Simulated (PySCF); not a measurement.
# C2H5ClFGa: core binding energies at several levels of theory, part 2 of 3

PySCF 2.14.0. Atoms count from 0. Earlier steps stand in the parts before.

### 5 Core holes by ΔSCF: PBE, X2C

Job settings and geometry (Å):

```
{"job": {"kind": "xps", "xc": "PBE"}, "charge": 0, "multiplicity": 1}
C     -1.369801     0.075799     0.250437
C     -0.041265    -0.536052     0.677428
Ga     1.537395     0.334669    -0.067741
F      1.407096     1.664702    -1.202106
Cl     3.575077    -0.162087     0.370210
H     -1.501882     0.053363    -0.841582
H     -1.456289     1.127217     0.562894
H     -2.216786    -0.470107     0.695951
H      0.030387    -1.599969     0.393859
H      0.087449    -0.514058     1.772755
```

With the program's defaults for keys left out, this is: delta-SCF UKS PBE, pcX-2 on the ionised atom, pcseg-1 elsewhere, spin-free X2C.

The log of the run:

```text
ground state, core basis on atom 0 (C), 143 functions
  cycle   1  E = -2579.66093554  |g| = 7.76e-01
  cycle   2  E = -2578.97669232  |g| = 2.05e+00
  cycle   3  E = -2579.76344840  |g| = 3.87e-01
  cycle   4  E = -2579.80057345  |g| = 9.50e-02
  cycle   5  E = -2579.80224232  |g| = 3.21e-02
  cycle   6  E = -2579.80248440  |g| = 1.21e-02
  cycle   7  E = -2579.80252136  |g| = 3.29e-03
  cycle   8  E = -2579.80252248  |g| = 7.14e-04
  cycle   9  E = -2579.80252319  |g| = 1.96e-04
  E(ground) = -2579.80806780 Eh
hole in C 1s of atom 0
  cycle   1  E = -2568.57939118  |g| = 1.52e+00
  cycle   2  E = -2567.34486778  |g| = 2.14e+00
  cycle   3  E = -2569.03351530  |g| = 4.08e-01
  cycle   4  E = -2569.04052110  |g| = 3.82e-01
  cycle   5  E = -2569.12774985  |g| = 7.52e-02
  cycle   6  E = -2569.13049107  |g| = 2.81e-02
  cycle   7  E = -2569.13078057  |g| = 1.35e-02
  cycle   8  E = -2569.13084641  |g| = 4.30e-03
  cycle   9  E = -2569.13085457  |g| = 1.34e-03
  cycle  10  E = -2569.13085699  |g| = 3.43e-04
  E(ion) = -2569.13631107 Eh   <S^2> = 0.7605   hole on atom = 1.000   binding energy = 290.393 eV
ground state, core basis on atom 1 (C), 143 functions
  cycle   1  E = -2579.80410886  |g| = 7.24e-02
  cycle   2  E = -2579.80396716  |g| = 2.82e-02
  cycle   3  E = -2579.80370607  |g| = 4.23e-02
  cycle   4  E = -2579.80416067  |g| = 6.13e-03
  cycle   5  E = -2579.80417152  |g| = 1.18e-03
  cycle   6  E = -2579.80417220  |g| = 2.67e-04
  E(ground) = -2579.80943761 Eh
hole in C 1s of atom 1
  cycle   1  E = -2568.56226052  |g| = 1.53e+00
  cycle   2  E = -2567.23594542  |g| = 2.21e+00
  cycle   3  E = -2569.02630775  |g| = 4.74e-01
  cycle   4  E = -2569.02800285  |g| = 5.04e-01
  cycle   5  E = -2569.13228188  |g| = 1.17e-01
  cycle   6  E = -2569.13614823  |g| = 6.16e-02
  cycle   7  E = -2569.13829045  |g| = 7.87e-03
  cycle   8  E = -2569.13832390  |g| = 2.46e-03
  cycle   9  E = -2569.13832754  |g| = 6.71e-04
  cycle  10  E = -2569.13832800  |g| = 2.47e-04
  E(ion) = -2569.14367858 Eh   <S^2> = 0.7622   hole on atom = 1.000   binding energy = 290.230 eV
ground state, core basis on atom 3 (F), 143 functions
  cycle   1  E = -2579.85171100  |g| = 1.42e-01
  cycle   2  E = -2579.84952442  |g| = 1.24e-01
  cycle   3  E = -2579.84985253  |g| = 1.19e-01
  cycle   4  E = -2579.85214729  |g| = 9.50e-03
  cycle   5  E = -2579.85217064  |g| = 2.19e-03
  cycle   6  E = -2579.85217189  |g| = 5.49e-04
  cycle   7  E = -2579.85217088  |g| = 2.32e-04
  E(ground) = -2579.85723036 Eh
hole in F 1s of atom 3
  cycle   1  E = -2553.57265671  |g| = 2.62e+00
  cycle   2  E = -2553.21019022  |g| = 2.41e+00
  cycle   3  E = -2554.39113594  |g| = 4.65e-01
  cycle   4  E = -2554.34117142  |g| = 4.97e-01
  cycle   5  E = -2554.50206264  |g| = 6.65e-02
  cycle   6  E = -2554.50239247  |g| = 6.77e-02
  cycle   7  E = -2554.50528687  |g| = 5.56e-03
  cycle   8  E = -2554.50530635  |g| = 1.49e-03
  cycle   9  E = -2554.50530955  |g| = 3.32e-04
  E(ion) = -2554.51030708 Eh   <S^2> = 0.7544   hole on atom = 1.000   binding energy = 689.725 eV
ground state, core basis on atom 4 (Cl), 154 functions
  cycle   1  E = -2579.98898983  |g| = 4.18e-01
  cycle   2  E = -2579.98586540  |g| = 1.58e-01
  cycle   3  E = -2579.97362870  |g| = 3.04e-01
  cycle   4  E = -2579.98992661  |g| = 1.81e-02
  cycle   5  E = -2579.98997379  |g| = 7.17e-03
  cycle   6  E = -2579.98998597  |g| = 2.05e-03
  cycle   7  E = -2579.98998620  |g| = 4.58e-04
  E(ground) = -2579.99491345 Eh
hole in Cl 1s of atom 4
  cycle   1  E = -2474.95543474  |g| = 5.56e+00
  cycle   2  E = -2475.22829301  |g| = 2.38e+00
  cycle   3  E = -2475.67714582  |g| = 1.08e+00
  cycle   4  E = -2476.06887805  |g| = 5.88e-01
  cycle   5  E = -2476.19030854  |g| = 2.94e-01
  cycle   6  E = -2476.21541678  |g| = 1.22e-01
  cycle   7  E = -2476.22191957  |g| = 3.14e-02
  cycle   8  E = -2476.22240942  |g| = 9.61e-03
  cycle   9  E = -2476.22246139  |g| = 1.40e-03
  cycle  10  E = -2476.22246355  |g| = 3.70e-04
  E(ion) = -2476.22714672 Eh   <S^2> = 0.7510   hole on atom = 1.000   binding energy = 2823.665 eV
hole in Cl 2p of atom 4
  cycle   1  E = -2571.97500926  |g| = 1.67e+00
  cycle   2  E = -2571.83062478  |g| = 1.41e+00
  cycle   3  E = -2572.34186518  |g| = 4.46e-01
  cycle   4  E = -2572.42255467  |g| = 2.54e-01
  cycle   5  E = -2572.44399668  |g| = 9.99e-02
  cycle   6  E = -2572.44828594  |g| = 3.95e-02
  cycle   7  E = -2572.44897108  |g| = 4.08e-03
  cycle   8  E = -2572.44897750  |g| = 2.28e-03
  cycle   9  E = -2572.44897910  |g| = 2.37e-04
  E(ion) = -2572.45363725 Eh   <S^2> = 0.7515   hole on atom = 1.001   binding energy = 205.209 eV
  2p3/2 = 204.557 eV   2p1/2 = 206.216 eV
```

Wall time 17 s (1 thread of Arm Neoverse V1, shared host); peak memory 0.52 GiB.

Binding energies by hole, beside the orbital energy of the ground state; the difference holds orbital relaxation and, for a density functional, its self-interaction error:

```csv
hole,stands for,environment,ΔSCF (eV; 2p as the shell's mean),−ε (eV),⟨S²⟩
C1s on C0,C0,methyl carbon,290.39,269.5,0.760
C1s on C1,C1,sp3 CH2 bonded to Ga,290.23,270.0,0.762
F1s on F3,F3,fluorine bonded to Ga,689.72,659.5,0.754
Cl1s on Cl4,Cl4,chlorine bonded to Ga,2823.66,2748.2,0.751
Cl2p on Cl4,Cl4,chlorine bonded to Ga,205.11,190.0,0.751
```

With the spin-orbit splitting: Cl4 2p3/2 204.56, 2p1/2 206.22 eV. The table gives each 2p level as the mean over the whole 2p shell (two parts 2p3/2, one part 2p1/2), which differs a little from the single hole in the log.

### 6 Core-electron binding energies: HF, X2C

The job, as its differences from that of step 5:

```diff
@@ -1,2 +1,2 @@
-{"job": {"kind": "xps", "xc": "PBE"}, "charge": 0, "multiplicity": 1}
+{"job": {"kind": "xps", "xc": "HF"}, "charge": 0, "multiplicity": 1}
 C     -1.369801     0.075799     0.250437
```

With the program's defaults for keys left out, this is: delta-SCF UKS HF, pcX-2 on the ionised atom, pcseg-1 elsewhere, spin-free X2C.

The log of the run:

```text
ground state, core basis on atom 0 (C), 143 functions
  cycle   1  E = -2577.03467993  |g| = 5.98e-01
  cycle   2  E = -2577.10452655  |g| = 4.01e-01
  cycle   3  E = -2577.13312863  |g| = 5.33e-02
  cycle   4  E = -2577.13436638  |g| = 1.66e-02
  cycle   5  E = -2577.13448086  |g| = 4.28e-03
  cycle   6  E = -2577.13449389  |g| = 1.44e-03
  cycle   7  E = -2577.13449564  |g| = 5.46e-04
  cycle   8  E = -2577.13449584  |g| = 1.21e-04
  E(ground) = -2577.13449584 Eh
hole in C 1s of atom 0
  cycle   1  E = -2565.88657096  |g| = 1.49e+00
  cycle   2  E = -2566.24965718  |g| = 7.44e-01
  cycle   3  E = -2566.43056099  |g| = 9.96e-02
  cycle   4  E = -2566.43484643  |g| = 2.10e-02
  cycle   5  E = -2566.43547895  |g| = 1.32e-02
  cycle   6  E = -2566.43586998  |g| = 6.18e-03
  cycle   7  E = -2566.43595684  |g| = 2.05e-03
  cycle   8  E = -2566.43596568  |g| = 6.65e-04
  cycle   9  E = -2566.43596623  |g| = 3.15e-04
  E(ion) = -2566.43596623 Eh   <S^2> = 0.7868   hole on atom = 1.000   binding energy = 291.122 eV
ground state, core basis on atom 1 (C), 143 functions
  cycle   1  E = -2577.13800325  |g| = 2.75e-02
  cycle   2  E = -2577.13809496  |g| = 4.13e-03
  cycle   3  E = -2577.13809958  |g| = 1.64e-03
  cycle   4  E = -2577.13810033  |g| = 3.42e-04
  E(ground) = -2577.13810033 Eh
hole in C 1s of atom 1
  cycle   1  E = -2565.87800431  |g| = 1.50e+00
  cycle   2  E = -2566.21371961  |g| = 8.31e-01
  cycle   3  E = -2566.44445259  |g| = 1.08e-01
  cycle   4  E = -2566.44969025  |g| = 2.47e-02
  cycle   5  E = -2566.45029580  |g| = 1.65e-02
  cycle   6  E = -2566.45071124  |g| = 9.23e-03
  cycle   7  E = -2566.45092756  |g| = 3.21e-03
  cycle   8  E = -2566.45095214  |g| = 1.12e-03
  cycle   9  E = -2566.45095455  |g| = 3.83e-04
  E(ion) = -2566.45095455 Eh   <S^2> = 0.7909   hole on atom = 1.000   binding energy = 290.812 eV
ground state, core basis on atom 3 (F), 143 functions
  cycle   1  E = -2577.18625748  |g| = 4.21e-02
  cycle   2  E = -2577.18640174  |g| = 1.24e-02
  cycle   3  E = -2577.18642658  |g| = 5.36e-03
  cycle   4  E = -2577.18643148  |g| = 7.32e-04
  cycle   5  E = -2577.18643164  |g| = 2.82e-04
  E(ground) = -2577.18643164 Eh
hole in F 1s of atom 3
  cycle   1  E = -2550.92059335  |g| = 2.57e+00
  cycle   2  E = -2551.59878604  |g| = 1.19e+00
  cycle   3  E = -2551.82577052  |g| = 7.47e-02
  cycle   4  E = -2551.82735446  |g| = 1.78e-02
  cycle   5  E = -2551.82758034  |g| = 7.43e-03
  cycle   6  E = -2551.82762331  |g| = 2.56e-03
  cycle   7  E = -2551.82762856  |g| = 6.49e-04
  cycle   8  E = -2551.82762932  |g| = 3.58e-04
  E(ion) = -2551.82762932 Eh   <S^2> = 0.7613   hole on atom = 1.000   binding energy = 690.048 eV
ground state, core basis on atom 4 (Cl), 154 functions
  cycle   1  E = -2577.31771731  |g| = 1.27e-01
  cycle   2  E = -2577.31813213  |g| = 4.11e-02
  cycle   3  E = -2577.31833956  |g| = 1.69e-02
  cycle   4  E = -2577.31838460  |g| = 8.28e-04
  cycle   5  E = -2577.31838486  |g| = 2.81e-04
  E(ground) = -2577.31838486 Eh
hole in Cl 1s of atom 4
  cycle   1  E = -2472.11785817  |g| = 5.42e+00
  cycle   2  E = -2473.22437047  |g| = 1.15e+00
  cycle   3  E = -2473.33926186  |g| = 1.05e-01
  cycle   4  E = -2473.34133260  |g| = 1.88e-02
  cycle   5  E = -2473.34148050  |g| = 6.64e-03
  cycle   6  E = -2473.34151075  |g| = 2.32e-03
  cycle   7  E = -2473.34151715  |g| = 8.80e-04
  cycle   8  E = -2473.34151813  |g| = 3.06e-04
  E(ion) = -2473.34151813 Eh   <S^2> = 0.7527   hole on atom = 1.000   binding energy = 2829.355 eV
hole in Cl 2p of atom 4
  cycle   1  E = -2569.29951513  |g| = 1.63e+00
  cycle   2  E = -2569.70708381  |g| = 5.62e-01
  cycle   3  E = -2569.75365673  |g| = 3.28e-02
  cycle   4  E = -2569.75430262  |g| = 1.50e-02
  cycle   5  E = -2569.75444472  |g| = 6.47e-03
  cycle   6  E = -2569.75449334  |g| = 2.38e-03
  cycle   7  E = -2569.75450206  |g| = 1.06e-03
  cycle   8  E = -2569.75450407  |g| = 5.96e-04
  cycle   9  E = -2569.75450524  |g| = 3.63e-04
  E(ion) = -2569.75450524 Eh   <S^2> = 0.7585   hole on atom = 1.001   binding energy = 205.824 eV
  2p3/2 = 205.272 eV   2p1/2 = 206.878 eV
```

Wall time 26 s (1 thread of Arm Neoverse V1, shared host); peak memory 0.54 GiB.

Binding energies by hole, beside the orbital energy of the ground state; the difference holds orbital relaxation and, for a density functional, its self-interaction error:

```
       hole  stands for            environment  ΔSCF (eV; 2p as the shell's mean)  −ε (eV)   ⟨S²⟩
  C1s on C0          C0          methyl carbon                             291.12    306.1  0.787
  C1s on C1          C1   sp3 CH2 bonded to Ga                             290.81    306.4  0.791
  F1s on F3          F3  fluorine bonded to Ga                             690.05    714.7  0.761
Cl1s on Cl4         Cl4  chlorine bonded to Ga                            2829.35   2862.6  0.753
Cl2p on Cl4         Cl4  chlorine bonded to Ga                             205.81    218.2  0.758
```

With the spin-orbit splitting: Cl4 2p3/2 205.27, 2p1/2 206.88 eV. The table gives each 2p level as the mean over the whole 2p shell (two parts 2p3/2, one part 2p1/2), which differs a little from the single hole in the log.

### 7 Core-electron binding energies: SCAN, X2C

The job, as its differences from that of step 6:

```diff
@@ -1,2 +1,2 @@
-{"job": {"kind": "xps", "xc": "HF"}, "charge": 0, "multiplicity": 1}
+{"job": {"kind": "xps", "basis": "pcX-1"}, "charge": 0, "multiplicity": 1}
 C     -1.369801     0.075799     0.250437
```

Method: delta-SCF UKS SCAN, pcX-1 on the ionised atom, pcseg-1 elsewhere, spin-free X2C.

The log of the run:

```text
ground state, core basis on atom 0 (C), 122 functions
  cycle   1  E = -2580.25144660  |g| = 7.35e-01
  cycle   2  E = -2579.82005978  |g| = 1.70e+00
  cycle   3  E = -2580.35022290  |g| = 2.90e-01
  cycle   4  E = -2580.37068819  |g| = 6.47e-02
  cycle   5  E = -2580.37157900  |g| = 1.99e-02
  cycle   6  E = -2580.37168098  |g| = 7.08e-03
  cycle   7  E = -2580.37169403  |g| = 2.19e-03
  cycle   8  E = -2580.37169432  |g| = 3.33e-04
  E(ground) = -2580.63296970 Eh
hole in C 1s of atom 0
  cycle   1  E = -2569.11439233  |g| = 1.50e+00
  cycle   2  E = -2568.56778892  |g| = 1.71e+00
  cycle   3  E = -2569.62695295  |g| = 3.19e-01
  cycle   4  E = -2569.65983637  |g| = 1.35e-01
  cycle   5  E = -2569.66746149  |g| = 6.65e-02
  cycle   6  E = -2569.66918720  |g| = 2.19e-02
  cycle   7  E = -2569.66939561  |g| = 6.19e-03
  cycle   8  E = -2569.66942087  |g| = 1.77e-03
  cycle   9  E = -2569.66942474  |g| = 7.06e-04
  cycle  10  E = -2569.66942364  |g| = 2.15e-04
  E(ion) = -2569.92967864 Eh   <S^2> = 0.7678   hole on atom = 1.000   binding energy = 291.251 eV
ground state, core basis on atom 1 (C), 122 functions
  cycle   1  E = -2580.37147307  |g| = 4.56e-02
  cycle   2  E = -2580.37107692  |g| = 5.88e-02
  cycle   3  E = -2580.37193078  |g| = 7.26e-03
  cycle   4  E = -2580.37193683  |g| = 6.23e-03
  cycle   5  E = -2580.37194209  |g| = 1.21e-03
  cycle   6  E = -2580.37194533  |g| = 3.41e-04
  E(ground) = -2580.63303088 Eh
hole in C 1s of atom 1
  cycle   1  E = -2569.09549002  |g| = 1.51e+00
  cycle   2  E = -2568.22185237  |g| = 1.91e+00
  cycle   3  E = -2569.58449876  |g| = 4.43e-01
  cycle   4  E = -2569.61601366  |g| = 3.83e-01
  cycle   5  E = -2569.67185347  |g| = 9.44e-02
  cycle   6  E = -2569.67421170  |g| = 4.70e-02
  cycle   7  E = -2569.67556183  |g| = 5.39e-03
  cycle   8  E = -2569.67558402  |g| = 2.19e-03
  cycle   9  E = -2569.67558535  |g| = 1.01e-03
  cycle  10  E = -2569.67558585  |g| = 5.04e-04
  cycle  11  E = -2569.67558707  |g| = 1.30e-04
  E(ion) = -2569.93537953 Eh   <S^2> = 0.7706   hole on atom = 1.000   binding energy = 291.098 eV
ground state, core basis on atom 3 (F), 122 functions
  cycle   1  E = -2580.36939594  |g| = 5.50e-02
  cycle   2  E = -2580.36878207  |g| = 6.83e-02
  cycle   3  E = -2580.36970688  |g| = 1.67e-02
  cycle   4  E = -2580.36974527  |g| = 8.64e-03
  cycle   5  E = -2580.36975919  |g| = 1.13e-03
  cycle   6  E = -2580.36975809  |g| = 3.29e-04
  E(ground) = -2580.63421616 Eh
hole in F 1s of atom 3
  cycle   1  E = -2554.06731882  |g| = 2.58e+00
  cycle   2  E = -2553.96402496  |g| = 2.12e+00
  cycle   3  E = -2554.89629485  |g| = 3.71e-01
  cycle   4  E = -2554.89688488  |g| = 3.22e-01
  cycle   5  E = -2554.96595910  |g| = 3.44e-02
  cycle   6  E = -2554.96609928  |g| = 3.18e-02
  cycle   7  E = -2554.96677395  |g| = 3.45e-03
  cycle   8  E = -2554.96677822  |g| = 1.29e-03
  cycle   9  E = -2554.96677797  |g| = 4.21e-04
  E(ion) = -2555.23724647 Eh   <S^2> = 0.7565   hole on atom = 1.000   binding energy = 691.087 eV
ground state, core basis on atom 4 (Cl), 134 functions
  cycle   1  E = -2580.55178650  |g| = 3.16e-01
  cycle   2  E = -2580.55116397  |g| = 8.14e-02
  cycle   3  E = -2580.54844748  |g| = 1.48e-01
  cycle   4  E = -2580.55219330  |g| = 7.66e-03
  cycle   5  E = -2580.55219534  |g| = 5.57e-03
  cycle   6  E = -2580.55220863  |g| = 1.63e-04
  E(ground) = -2580.79748443 Eh
hole in Cl 1s of atom 4
  cycle   1  E = -2475.35657888  |g| = 5.47e+00
  cycle   2  E = -2475.95138431  |g| = 2.08e+00
  cycle   3  E = -2476.34177657  |g| = 7.63e-01
  cycle   4  E = -2476.51633706  |g| = 4.52e-01
  cycle   5  E = -2476.59891218  |g| = 1.60e-01
  cycle   6  E = -2476.60519061  |g| = 7.82e-02
  cycle   7  E = -2476.60767041  |g| = 2.80e-02
  cycle   8  E = -2476.60807401  |g| = 5.59e-03
  cycle   9  E = -2476.60808828  |g| = 1.14e-03
  cycle  10  E = -2476.60808883  |g| = 1.18e-04
  E(ion) = -2476.86218561 Eh   <S^2> = 0.7522   hole on atom = 1.000   binding energy = 2828.224 eV
hole in Cl 2p of atom 4
  cycle   1  E = -2572.49199979  |g| = 1.70e+00
  cycle   2  E = -2572.56854124  |g| = 1.18e+00
  cycle   3  E = -2572.90013778  |g| = 3.39e-01
  cycle   4  E = -2572.94303639  |g| = 2.02e-01
  cycle   5  E = -2572.95832993  |g| = 6.29e-02
  cycle   6  E = -2572.95986580  |g| = 2.39e-02
  cycle   7  E = -2572.96013297  |g| = 3.10e-03
  cycle   8  E = -2572.96013495  |g| = 1.46e-03
  cycle   9  E = -2572.96013457  |g| = 2.12e-04
  E(ion) = -2573.21555092 Eh   <S^2> = 0.7517   hole on atom = 1.001   binding energy = 206.315 eV
  2p3/2 = 205.729 eV   2p1/2 = 207.370 eV
```

Run time: 22 s. Hardware: 1 thread of Arm Neoverse V1, shared host; peak memory 0.52 GiB.

Binding energies by hole, beside the orbital energy of the ground state; the difference holds orbital relaxation and, for a density functional, its self-interaction error:

| hole | stands for | environment | ΔSCF (eV; 2p as the shell's mean) | −ε (eV) | ⟨S²⟩ |
| --- | --- | --- | --- | --- | --- |
| C1s on C0 | C0 | methyl carbon | 291.25 | 274.0 | 0.768 |
| C1s on C1 | C1 | sp3 CH2 bonded to Ga | 291.10 | 274.5 | 0.771 |
| F1s on F3 | F3 | fluorine bonded to Ga | 691.09 | 665.2 | 0.756 |
| Cl1s on Cl4 | Cl4 | chlorine bonded to Ga | 2828.22 | 2763.6 | 0.752 |
| Cl2p on Cl4 | Cl4 | chlorine bonded to Ga | 206.28 | 193.3 | 0.752 |

With the spin-orbit splitting: Cl4 2p3/2 205.73, 2p1/2 207.37 eV. The table gives each 2p level as the mean over the whole 2p shell (two parts 2p3/2, one part 2p1/2), which differs a little from the single hole in the log.

(Part 2 of 3 ends here.)
